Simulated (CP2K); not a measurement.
# CH3Cl2Pb− (SMILES [CH3][Pb-]([Cl])[Cl]), run twice

Wanted: energy and forces of CH3Cl2Pb−, PM3.

The calculation is run with CP2K 2026.2.

1 further run of the same task is left out (set aside as unsound or not needed).

## Step 1: The molecule

The species is CH3Cl2Pb− (7 atoms), meant as a singlet with charge -1. As SMILES, `[CH3][Pb-]([Cl])[Cl]`. Geometry: a GFN2-xTB relaxation, a rough one for these elements and not checked as a minimum.

Bond lengths: C1–Pb2 2.401 Å, Pb2–Cl3 2.608 Å, Pb2–Cl4 2.609 Å, C1–H5 1.091 Å, C1–H6 1.085 Å, C1–H7 1.085 Å. Angles: C1–Pb2–Cl3 96.4°, C1–Pb2–Cl4 96.3°, Cl3–Pb2–Cl4 107.3°, Pb2–C1–H5 109.8°, Pb2–C1–H6 112.2°, Pb2–C1–H7 112.6°, H5–C1–H6 107.4°, H5–C1–H7 107.3°, H6–C1–H7 107.3°.

## Step 2: Try one

molecule.inp

```
&GLOBAL
  PROJECT molecule
  RUN_TYPE ENERGY_FORCE
  PRINT_LEVEL MEDIUM
&END
&FORCE_EVAL
  METHOD QUICKSTEP
  &DFT
    CHARGE -5
    MULTIPLICITY 1
    &QS
      METHOD PM3
      EPS_DEFAULT 1.0E-10
      &SE
        &COULOMB
          CUTOFF [angstrom] 50
          RC_RANGE [angstrom] 0
        &END
        &EXCHANGE
          CUTOFF [angstrom] 50
          RC_RANGE [angstrom] 0
        &END
      &END
    &END
    &POISSON
      PERIODIC NONE
      POISSON_SOLVER ANALYTIC
    &END
    &SCF
      SCF_GUESS ATOMIC
      EPS_SCF 1.0E-06
      MAX_SCF 49
      &OT ON
        MINIMIZER CG
        PRECONDITIONER FULL_ALL
      &END
      &OUTER_SCF
        EPS_SCF 1.0E-06
        MAX_SCF 2
      &END
    &END
    &PRINT
      &MOMENTS
        PERIODIC F
        REFERENCE COM
        MAX_MOMENT 1
      &END
      &MO_CUBES
        NLUMO 5
        NHOMO -1
        WRITE_CUBE F
      &END
      &HIRSHFELD OFF
      &END
    &END
  &END
  &SUBSYS
    &CELL
      ABC [angstrom] 19.8 20.2 17.7
      PERIODIC NONE
    &END
    &COORD
      SCALED T
      C    0.44114773   0.49970173   0.50699237
      Pb   0.55201540   0.49987104   0.45203870
      Cl   0.59668359   0.39599035   0.52390254
      Cl   0.59614116   0.60400965   0.52385904
      H    0.40331641   0.49261955   0.46294379
      H    0.42965429   0.54599381   0.53532627
      H    0.43443914   0.46031559   0.54796130
    &END
  &END
  &PRINT
    &FORCES ON
    &END
  &END
&END
```

Launch:

```
$ OMP_NUM_THREADS=1 cp2k.psmp -i molecule.inp > molecule.out 2>&1
```

Log:

```text
CP2K| version string:                                       CP2K version 2026.2
[...]
 GLOBAL| Method name                                                        CP2K
[...]
 GLOBAL| Run type                                                   ENERGY_FORCE
[...]
                             - Atoms:                                          7
[...]
                             - Spherical basis functions:                     19
[...]
 Number of electrons:                                                         30
[...]
     1 OT CG       0.15E+00    0.0     0.30860876       -27.9914102029 -2.80E+01
[...]
    49 OT CG       0.14E+00    0.0     0.00000077       -30.6738328069 -2.86E-11
  *** SCF run converged in    49 steps ***
  Core-core repulsion energy [eV]:                           1062.67361676687369
  Core Hamiltonian energy [eV]:                             -1455.18344096141163
  Two-electron integral energy [eV]:                         -884.33522933022891
  Electronic energy [eV]:                                   -1897.35105562652620
  Total energy [eV]:                                         -834.67743885965251
  Atomic reference energy [eV]:                               873.03029877061897
  Heat of formation [kcal/mol]:                               884.43803054082434
[...]
 SE_DIPOLE| Moment [Debye]          4.03879369      -0.00086531       2.73407986
 SE_DIPOLE| Derivative [a.u.]       0.00000000       0.00000000       0.00000000
 *** WARNING in qs_scf_post_se.F:140 :: Printing of MO cube files not ***
 *** implemented for Semi-Empirical method.                           ***
 ENERGY| Total FORCE_EVAL ( QS ) energy [hartree]            -30.673832806889759
 FORCES| Atomic forces [hartree/bohr]
 FORCES|   Atom     x               y               z               |f|
 FORCES|      1  2.20281306E-02 -1.00108996E-04  4.55271409E-03   2.24939051E-02
 FORCES|      2 -8.86614352E-02 -1.92914604E-04 -1.40705624E-01   1.66309832E-01
 FORCES|      3  3.74414342E-02 -1.12824870E-01  6.73556975E-02   1.36631264E-01
 FORCES|      4  3.67232799E-02  1.12875469E-01  6.72116904E-02   1.36407045E-01
 FORCES|      5 -3.27320998E-03 -7.36806866E-04 -6.66323482E-03   7.46026047E-03
 FORCES|      6 -2.45282628E-03  7.35184776E-03  3.08465670E-03   8.34153039E-03
 FORCES|      7 -1.80537324E-03 -6.37261607E-03  5.16410056E-03   8.39866315E-03
 FORCES| Sum     4.16333634E-17  4.37150316E-16 -2.77555756E-16
 FORCES| Total atomic force                                       5.19491033E-16
[...]
```

It took 2.1 s on 1 thread of Intel Xeon Platinum 8259CL at 2.50GHz (Skylake/Cascade Lake), shared host; peak memory 0.19 GiB.

## Step 3: What went wrong

The program ended normally, but the settings are unsound, so its numbers aren't properties of the molecule.

Cause: the charge typed isn't that of the species meant. To mend it: charge -1 in place of -5.

## Step 4: Second attempt

gas.inp

```
&GLOBAL
  PROJECT_NAME gas
  RUN_TYPE ENERGY_FORCE
  PRINT_LEVEL MEDIUM
&END
&FORCE_EVAL
  METHOD Quickstep
  &DFT
    CHARGE -1
    MULTIPLICITY 1
    &QS
      METHOD PM3
      EPS_DEFAULT 1.0E-10
      &SE
        &COULOMB
          CUTOFF [angstrom] 50
          RC_RANGE [angstrom] 0
        &END
        &EXCHANGE
          CUTOFF [angstrom] 50
          RC_RANGE [angstrom] 0
        &END
      &END
    &END
    &POISSON
      PERIODIC NONE
      POISSON_SOLVER ANALYTIC
    &END
    &SCF
      SCF_GUESS ATOMIC
      EPS_SCF 1.0E-06
      MAX_SCF 40
      &OT ON
        MINIMIZER CG
        PRECONDITIONER FULL_ALL
      &END
      &OUTER_SCF
        EPS_SCF 1.0E-06
        MAX_SCF 8
      &END
    &END
    &PRINT
      &MOMENTS
        PERIODIC F
        REFERENCE COM
        MAX_MOMENT 1
      &END
      &MO_CUBES
        NLUMO 5
        NHOMO -1
        WRITE_CUBE F
      &END
      &HIRSHFELD OFF
      &END
    &END
  &END
  &SUBSYS
    &CELL
      ABC [angstrom] 19.8 20.2 17.7
      PERIODIC NONE
    &END
    &COORD
      SCALED T
      C    0.44114773   0.49970173   0.50699237
      Pb   0.55201540   0.49987104   0.45203870
      Cl   0.59668359   0.39599035   0.52390254
      Cl   0.59614116   0.60400965   0.52385904
      H    0.40331641   0.49261955   0.46294379
      H    0.42965429   0.54599381   0.53532627
      H    0.43443914   0.46031559   0.54796130
    &END
  &END
  &PRINT
    &FORCES ON
    &END
  &END
&END
```

Launch:

```
$ OMP_NUM_THREADS=1 cp2k.psmp gas.inp > gas.out
```

Log:

```text
CP2K| version string:                                       CP2K version 2026.2
[...]
 GLOBAL| Method name                                                        CP2K
[...]
 GLOBAL| Run type                                                   ENERGY_FORCE
[...]
                             - Atoms:                                          7
[...]
                             - Spherical basis functions:                     19
[...]
 Number of electrons:                                                         26
[...]
     1 OT CG       0.15E+00    0.0     0.39197149       -28.4396876133 -2.84E+01
[...]
     5 OT CG       0.41E+00    0.0     0.00000040       -32.2590485683 -2.22E-10
  *** SCF run converged in     5 steps ***
  Core-core repulsion energy [eV]:                           1062.67361676687369
  Core Hamiltonian energy [eV]:                             -1351.90818040331033
  Two-electron integral energy [eV]:                        -1177.15757960769838
  Electronic energy [eV]:                                   -1940.48697020715940
  Total energy [eV]:                                         -877.81335344028605
  Atomic reference energy [eV]:                               873.03029877061897
  Heat of formation [kcal/mol]:                              -110.29986973148199
[...]
 SE_DIPOLE| Moment [Debye]          3.12267872       0.00938093       4.54640393
 SE_DIPOLE| Derivative [a.u.]       0.00000000       0.00000000       0.00000000
 *** WARNING in qs_scf_post_se.F:140 :: Printing of MO cube files not ***
 *** implemented for Semi-Empirical method.                           ***
 ENERGY| Total FORCE_EVAL ( QS ) energy [hartree]            -32.259048568344760
 FORCES| Atomic forces [hartree/bohr]
 FORCES|   Atom     x               y               z               |f|
 FORCES|      1  6.68777692E-03 -1.84066595E-04 -4.85628440E-03   8.26702720E-03
 FORCES|      2 -2.22668791E-02  2.60181557E-06 -5.72698638E-04   2.22742429E-02
 FORCES|      3  1.39757246E-03 -2.94897601E-03  3.95255754E-03   5.12565892E-03
 FORCES|      4  1.40464059E-03  2.94762233E-03  3.93372016E-03   5.11230348E-03
 FORCES|      5  3.71363070E-03 -1.32180181E-04 -3.03249984E-03   4.79630898E-03
 FORCES|      6  4.30994225E-03  3.73958416E-03 -2.84473755E-04   5.71323177E-03
 FORCES|      7  4.75331617E-03 -3.42458552E-03  8.59678923E-04   5.92122018E-03
 FORCES| Sum     6.93889390E-17  2.77555756E-17 -2.22044605E-16
 FORCES| Total atomic force                                       2.34284023E-16
[...]
```

It took 2.8 s on 1 thread of Intel Xeon Platinum 8259CL at 2.50GHz (Skylake/Cascade Lake), shared host; peak memory 0.19 GiB.

## Step 5: What came out

At PM3:

| quantity | value |
| --- | --- |
| total energy | -32.25905 Eh |
| heat of formation at this unrelaxed shape | -110.3 kcal/mol |
| largest force on an atom | 1.145 eV/Å |

What this shows: The largest force is 1.15 eV/Å: the shape isn't a stationary point for this species at this level.
